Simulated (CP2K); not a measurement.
# C3H8SSi (SMILES C[SiH2]C(C)=S), step by step, part 3 of 4

CP2K 2026.2.

**4. The doublet cation: a structure relaxation at PM6 (run 3)**

job.inp

```
&FORCE_EVAL
 METHOD QUICKSTEP
 &DFT
  CHARGE 1
  MULTIPLICITY 2
  UKS T
  &QS
   METHOD PM6
   EPS_DEFAULT 1.0E-10
   &SE
    &COULOMB
     CUTOFF [angstrom] 50
     RC_RANGE [angstrom] 0
    &END COULOMB
    &EXCHANGE
     CUTOFF [angstrom] 50
     RC_RANGE [angstrom] 0
    &END EXCHANGE
   &END SE
  &END QS
  &POISSON
   PERIODIC NONE
   POISSON_SOLVER ANALYTIC
  &END POISSON
  &SCF
   SCF_GUESS ATOMIC
   EPS_SCF 1.0E-07
   MAX_SCF 40
   &OT
    MINIMIZER DIIS
    PRECONDITIONER FULL_SINGLE_INVERSE
   &END OT
   &OUTER_SCF
    EPS_SCF 1.0E-07
    MAX_SCF 8
   &END OUTER_SCF
  &END SCF
  &PRINT
   &MOMENTS
    PERIODIC F
    REFERENCE COM
    MAX_MOMENT 1
   &END MOMENTS
   &MULLIKEN OFF
   &END MULLIKEN
   &HIRSHFELD OFF
   &END HIRSHFELD
  &END PRINT
 &END DFT
 &SUBSYS
  &CELL
   ABC 14.2 14.6 14.3
   PERIODIC NONE
  &END CELL
  &COORD
   C      5.795883     8.360793     8.470017
   Si     6.530989     8.225466     6.775008
   C      7.834900     6.858930     6.705685
   C      7.677209     5.579996     5.982577
   S      9.158573     7.226014     7.537064
   H      5.342870     7.422145     8.824309
   H      6.543446     8.655287     9.226719
   H      5.002454     9.128356     8.491717
   H      5.478378     7.889594     5.798767
   H      7.176798     9.481980     6.353402
   H      6.795452     5.016643     6.333806
   H      8.545727     4.907929     6.089595
   H      7.534399     5.740363     4.899417
  &END COORD
  &TOPOLOGY
   &CENTER_COORDINATES
   &END CENTER_COORDINATES
  &END TOPOLOGY
 &END SUBSYS
&END FORCE_EVAL
&MOTION
 &GEO_OPT
  OPTIMIZER BFGS
  MAX_ITER 100
  MAX_FORCE 4.5E-04
  RMS_FORCE 3.0E-04
 &END GEO_OPT
 &PRINT
  &TRAJECTORY
   &EACH
    GEO_OPT 1
   &END EACH
  &END TRAJECTORY
  &FORCES ON
   &EACH
    GEO_OPT 1
   &END EACH
  &END FORCES
  &RESTART OFF
  &END RESTART
  &RESTART_HISTORY OFF
  &END RESTART_HISTORY
 &END PRINT
&END MOTION
&GLOBAL
 PROJECT_NAME job
 RUN_TYPE GEO_OPT
 PRINT_LEVEL LOW
&END GLOBAL
```

Launch:

```
$ OMP_NUM_THREADS=1 cp2k.psmp -i job.inp > job.out 2>&1
```

Standard output:

```text
CP2K| version string:                                       CP2K version 2026.2
 CP2K| Input file name                                                   job.inp

 GLOBAL| Basis set file name                                           BASIS_SET
 GLOBAL| Potential file name                                           POTENTIAL
 GLOBAL| Coordinate file name                                      __STD_INPUT__
 GLOBAL| Method name                                                        CP2K
 GLOBAL| Project name                                                        job
 GLOBAL| Run type                                                        GEO_OPT
 GLOBAL| FFT library                                                       FFTW3
 GLOBAL| Diagonalization library                                       ScaLAPACK
 GLOBAL| Global print level                                                  LOW
 GLOBAL| Total number of message passing processes                             1
 GLOBAL| Number of threads for this process                                    1
 GLOBAL| CPU model name           Intel(R) Xeon(R) Platinum 8259CL CPU @ 2.50GHz

 GENERATE|  Preliminary Number of Bonds generated:                             0
 GENERATE|  Achieved consistency in connectivity generation.

                                   2008 - 2015

 SEMIEMPIRICAL|                             Coulomb Integral cutoff/taper values
 SEMIEMPIRICAL| Cutoff [a.u.]                                             94.486
 SEMIEMPIRICAL| Taper  [a.u.]                                             94.486
 SEMIEMPIRICAL| Range  [a.u.]                                              0.000

 SEMIEMPIRICAL|                            Exchange Integral cutoff/taper values
 SEMIEMPIRICAL| Cutoff [a.u.]                                             94.486
 SEMIEMPIRICAL| Taper  [a.u.]                                             94.486
 SEMIEMPIRICAL| Range  [a.u.]                                              0.000

 TOTAL NUMBERS AND MAXIMUM NUMBERS

  Total number of            - Atomic kinds:                                   4
                             - Atoms:                                         13
                             - Shell sets:                                    20
                             - Shells:                                        20
                             - Primitive Cartesian functions:                120
                             - Cartesian basis functions:                     40
                             - Spherical basis functions:                     38

  Maximum angular momentum of the orbital basis functions:                     2

 SCF PARAMETERS         Density guess:                                    ATOMIC
                        --------------------------------------------------------
                        max_scf:                                              40
                        max_scf_history:                                       0
                        max_diis:                                              4
                        --------------------------------------------------------
                        eps_scf:                                        1.00E-07
                        eps_scf_history:                                0.00E+00
                        eps_diis:                                       0.00E+00
                        eps_eigval:                                     1.00E-05
                        --------------------------------------------------------
                        level_shift [a.u.]:                             0.000000
                        --------------------------------------------------------
                        Outer loop SCF in use
                        No variables optimised in outer loop
                        eps_scf                                         1.00E-07
                        max_scf                                                8
                        No outer loop optimization
                        step_size                                       5.00E-01

 BFGS| Use rational function optimization for step estimation:                NO
 BFGS| Use model Hessian for initial guess:                                  YES
 BFGS| Restart Hessian:                                                       NO
 BFGS| Trust radius:                                                       0.472

 *******************************************************************************
 ***                     STARTING GEOMETRY OPTIMIZATION                      ***
 ***                                   BFGS                                  ***
 *******************************************************************************

 Extrapolation method: initial_guess

 Spin 1

 Number of electrons:                                                         15
 Number of occupied orbitals:                                                 15
 Number of molecular orbitals:                                                15

 Spin 2

 Number of electrons:                                                         14
 Number of occupied orbitals:                                                 14
 Number of molecular orbitals:                                                14

 Number of orbital functions:                                                 38
 Number of independent orbital functions:                                     38

 SCF WAVEFUNCTION OPTIMIZATION

[... 32 lines left out ...]
  outer SCF iter =    1 RMS gradient =   0.27E-02 energy =        -26.2106474977
[... 67 lines left out ...]
  outer SCF iter =    3 RMS gradient =   0.93E-07 energy =        -26.2973008569
[... 70 lines left out ...]
  Heat of formation [kcal/mol]:                               182.62967602223122
[... 35 lines left out ...]
 SE_DIPOLE| Moment [a.u.]          -0.71945702       0.48588232      -0.00782609
[... 27 lines left out ...]
 OPT| Maximum gradient is converged                                           NO
[... 65 lines left out ...]
 SE_DIPOLE| Dipole type                                             non-periodic
[... 27 lines left out ...]
 OPT| Convergence limit for maximum gradient                        0.0004500000
[... 64 lines left out ...]
  outer SCF loop converged in   1 iterations or   40 steps
[... 26 lines left out ...]
 OPT| RMS step size is converged                                              NO
[... 66 lines left out ...]
  outer SCF iter =    1 RMS gradient =   0.90E-07 energy =        -26.3044013006
[... 26 lines left out ...]
 OPT| Convergence limit for RMS step size                           0.0015000000
[... 65 lines left out ...]
  Heat of formation [kcal/mol]:                               181.09421829779635
[... 25 lines left out ...]
 OPT| Maximum step size is converged                                          NO
[... 65 lines left out ...]
  Total energy [eV]:                                         -715.78710909378617
[... 27 lines left out ...]
 OPT| Convergence limit for maximum step size                       0.0030000000
[... 66 lines left out ...]
  Total energy [eV]:                                         -715.78890100998683
[... 41 lines left out ...]
 SE_DIPOLE| Dipole type                                             non-periodic
[... 27 lines left out ...]
 OPT| Convergence limit for maximum gradient                        0.0004500000
[... 111 lines left out ...]
  Heat of formation [kcal/mol]:                               180.53509532842389
[... 25 lines left out ...]
 OPT| Maximum step size is converged                                          NO
[... 65 lines left out ...]
  Total energy [eV]:                                         -715.80889295541112
[... 27 lines left out ...]
 OPT| Convergence limit for maximum step size                       0.0030000000
[... 59 lines left out ...]
  *** SCF run converged in    23 steps ***
[... 24 lines left out ...]
 OPT| Total energy [hartree]                                      -26.3054941766
[... 61 lines left out ...]
  Step     Update method      Time    Convergence         Total energy    Change
[... 25 lines left out ...]
 SE_DIPOLE| Derivative [a.u.]       0.00000000       0.00000000       0.00000000
[... 29 lines left out ...]
 OPT| RMS gradient is converged                                              YES
[... 63 lines left out ...]
 SE_DIPOLE| Moment [Debye]         -1.42710196       0.68317352       0.19222228
[... 29 lines left out ...]
 OPT| Convergence limit for RMS gradient                            0.0003000000
[... 63 lines left out ...]
 SE_DIPOLE| Moment [a.u.]          -0.56212800       0.26855368       0.07599938
[... 27 lines left out ...]
 OPT| Maximum gradient is converged                                          YES
[... 65 lines left out ...]
 SE_DIPOLE| Dipole type                                             non-periodic
[... 27 lines left out ...]
 OPT| Convergence limit for maximum gradient                        0.0004500000
[... 64 lines left out ...]
  outer SCF loop converged in   1 iterations or   25 steps
[... 26 lines left out ...]
 OPT| RMS step size is converged                                              NO
[... 66 lines left out ...]
  outer SCF iter =    1 RMS gradient =   0.75E-07 energy =        -26.3054954851
[... 26 lines left out ...]
 OPT| Convergence limit for RMS step size                           0.0015000000
[... 65 lines left out ...]
  Heat of formation [kcal/mol]:                               180.53390670975929
[... 25 lines left out ...]
 OPT| Maximum step size is converged                                          NO
[... 65 lines left out ...]
  Total energy [eV]:                                         -715.80893646164475
[... 27 lines left out ...]
 OPT| Convergence limit for maximum step size                       0.0030000000
[... 59 lines left out ...]
  *** SCF run converged in    15 steps ***
[... 24 lines left out ...]
 OPT| Total energy [hartree]                                      -26.3054955346
[... 8 lines left out ...]
 OPT| Maximum step size                                             0.0016593840
 OPT| Convergence limit for maximum step size                       0.0030000000
 OPT| Maximum step size is converged                                         YES
 OPT|
 OPT| RMS step size                                                 0.0005982090
 OPT| Convergence limit for RMS step size                           0.0015000000
 OPT| RMS step size is converged                                             YES
 OPT|
 OPT| Maximum gradient                                              0.0000079875
 OPT| Convergence limit for maximum gradient                        0.0004500000
 OPT| Maximum gradient is converged                                          YES
 OPT|
 OPT| RMS gradient                                                  0.0000025650
 OPT| Convergence limit for RMS gradient                            0.0003000000
 OPT| RMS gradient is converged                                              YES
 OPT| **************************************************************************
 OPT| Estimated peak process memory after this step [MiB]                    190

 *******************************************************************************
 ***                    GEOMETRY OPTIMIZATION COMPLETED                      ***
 *******************************************************************************

 write_final_structure: Optimization converged, writing XYZ file gladly:
  job-FINAL-1_98.xyz

 write_final_structure: Optimization converged, writing CIF file gladly:
  job-FINAL-1_98.cif

 write_final_structure: Done!

                    Reevaluating energy at the minimum

 Extrapolation method: ASPC

 Spin 1

 Number of electrons:                                                         15
 Number of occupied orbitals:                                                 15
 Number of molecular orbitals:                                                15

 Spin 2

 Number of electrons:                                                         14
 Number of occupied orbitals:                                                 14
 Number of molecular orbitals:                                                14

 Number of orbital functions:                                                 38
 Number of independent orbital functions:                                     38

 SCF WAVEFUNCTION OPTIMIZATION

  ----------------------------------- OT ---------------------------------------
  Minimizer      : DIIS                : direct inversion
                                         in the iterative subspace
                                         using   7 DIIS vectors
                                         safer DIIS on
  Preconditioner : FULL_SINGLE_INVERSE : inversion of
                                         H + eS - 2*(Sc)(c^T*H*c+const)(Sc)^T
  Precond_solver : DEFAULT
  stepsize       :    0.08000000                  energy_gap     :    0.08000000
  eps_taylor     :   0.10000E-15                  max_taylor     :             4
  ----------------------------------- OT ---------------------------------------

  Step     Update method      Time    Convergence         Total energy    Change
  ------------------------------------------------------------------------------
     1 OT DIIS     0.80E-01    0.0     0.00002598       -26.3054951890 -2.63E+01
     2 OT DIIS     0.80E-01    0.0     0.00002360       -26.3054952458 -5.67E-08
     3 OT DIIS     0.80E-01    0.0     0.00000755       -26.3054955131 -2.67E-07
[... 8 lines of this table left out ...]
    12 OT DIIS     0.80E-01    0.0     0.00000008       -26.3054955346 -6.51E-12

  *** SCF run converged in    12 steps ***

  Core-core repulsion energy [eV]:                           2000.48470797934328
  Core Hamiltonian energy [eV]:                             -1096.76399731715878
  Two-electron integral energy [eV]:                        -3239.05929438321027
  Electronic energy [eV]:                                   -2716.29364450876392

  Total energy [eV]:                                         -715.80893652942075

  Atomic reference energy [eV]:                               723.63762677906686
  Heat of formation [kcal/mol]:                               180.53390026675305

  outer SCF iter =    1 RMS gradient =   0.78E-07 energy =        -26.3054955346
  outer SCF loop converged in   1 iterations or   12 steps

 SE_DIPOLE| Dipole type                                             non-periodic
 SE_DIPOLE| Moment [a.u.]          -0.56171023       0.26808655       0.07542504
 SE_DIPOLE| Moment [Debye]         -1.42772487       0.68140799       0.19171131
 SE_DIPOLE| Derivative [a.u.]       0.00000000       0.00000000       0.00000000

 ENERGY| Total FORCE_EVAL ( QS ) energy [hartree]            -26.305495534618103

 MEMORY| Estimated peak process memory [MiB]                                 190

 -------------------------------------------------------------------------------
 -                                                                             -
 -                                T I M I N G                                  -
 -                                                                             -
 -------------------------------------------------------------------------------
 SUBROUTINE                       CALLS  ASD         SELF TIME        TOTAL TIME
                                MAXIMUM       AVERAGE  MAXIMUM  AVERAGE  MAXIMUM
 CP2K                                 1  1.0    0.005    0.005   72.841   72.841
 cp_geo_opt                           1  2.0    0.000    0.000   72.829   72.829
 geoopt_bfgs                          1  3.0    0.023    0.023   72.829   72.829
 cp_eval_at                         100  4.0    0.014    0.014   72.678   72.678
 qs_forces                           99  5.0    0.012    0.012   72.445   72.445
 qs_energies                        100  6.0    0.006    0.006   71.620   71.620
 scf_env_do_scf                     100  7.0    0.010    0.010   71.021   71.021
 scf_env_do_scf_inner_loop         2817  8.0    0.205    0.205   68.972   68.972
 qs_scf_new_mos                    2817  9.0    0.024    0.024   61.848   61.848
 qs_scf_loop_do_ot                 2817 10.0    0.029    0.029   61.823   61.823
 ot_scf_mini                       2817 11.0    0.077    0.077   58.604   58.604
 dbcsr_multiply_generic          111553 14.2    3.435    3.435   56.084   56.084
 ot_mini                           2817 12.0    0.040    0.040   42.945   42.945
 qs_ot_get_derivative              5634 13.0    0.051    0.051   36.304   36.304
 make_m2s                        223106 15.2    1.809    1.809   27.726   27.726
 -------------------------------------------------------------------------------

 -------------------------------------------------------------------------------
```

Wall time 74 s (1 thread of Intel Xeon Platinum 8259CL at 2.50GHz (Skylake/Cascade Lake), shared host); peak memory 0.19 GiB.

The path in brief:

| step | energy from the first frame kept (eV) | largest force (eV/Å) |
| --- | --- | --- |
| 1 | 0.0000 | 1.3039 |
| 5 | -0.0666 | 0.1903 |
| 9 | -0.0738 | 0.0788 |
| 13 | -0.0754 | 0.0137 |
| 17 | -0.0756 | 0.0315 |
| 21 | -0.0766 | 0.0421 |
| 25 | -0.0778 | 0.0381 |
| 29 | -0.0781 | 0.0132 |
| 33 | -0.0788 | 0.0427 |
| 37 | -0.0802 | 0.0534 |
| 41 | -0.0829 | 0.0967 |
| 45 | -0.0871 | 0.0586 |
| 49 | -0.0887 | 0.0657 |
| 53 | -0.0895 | 0.0353 |
| 57 | -0.0898 | 0.0171 |
| 61 | -0.0899 | 0.0108 |
| 65 | -0.0900 | 0.0196 |
| 69 | -0.0901 | 0.0135 |
| 73 | -0.0903 | 0.0133 |
| 77 | -0.0905 | 0.0311 |
| 81 | -0.0907 | 0.0181 |
| 85 | -0.0908 | 0.0063 |
| 89 | -0.0908 | 0.0072 |
| 93 | -0.0909 | 0.0099 |
| 97 | -0.0909 | 0.0009 |
| 99 | -0.0909 | 0.0004 |

After the run. Bond lengths: C1–Si2 1.828 Å, Si2–C3 1.988 Å, C3–C4 1.464 Å, C3–S5 1.539 Å, C1–H6 1.106 Å, C1–H7 1.105 Å, C1–H8 1.117 Å, Si2–H9 1.469 Å, Si2–H10 1.470 Å, C4–H11 1.112 Å, C4–H12 1.107 Å, C4–H13 1.115 Å. Some angles: C1–Si2–C3 107.4°, Si2–C3–C4 114.8°, Si2–C3–S5 112.7°, C4–C3–S5 132.5°, C1–Si2–H9 115.7°, C1–Si2–H10 113.7°, C3–Si2–H9 101.8°, C3–Si2–H10 104.2°, Si2–C1–H6 115.6°, Si2–C1–H7 116.2°.

(Part 3 of 4 ends here.)
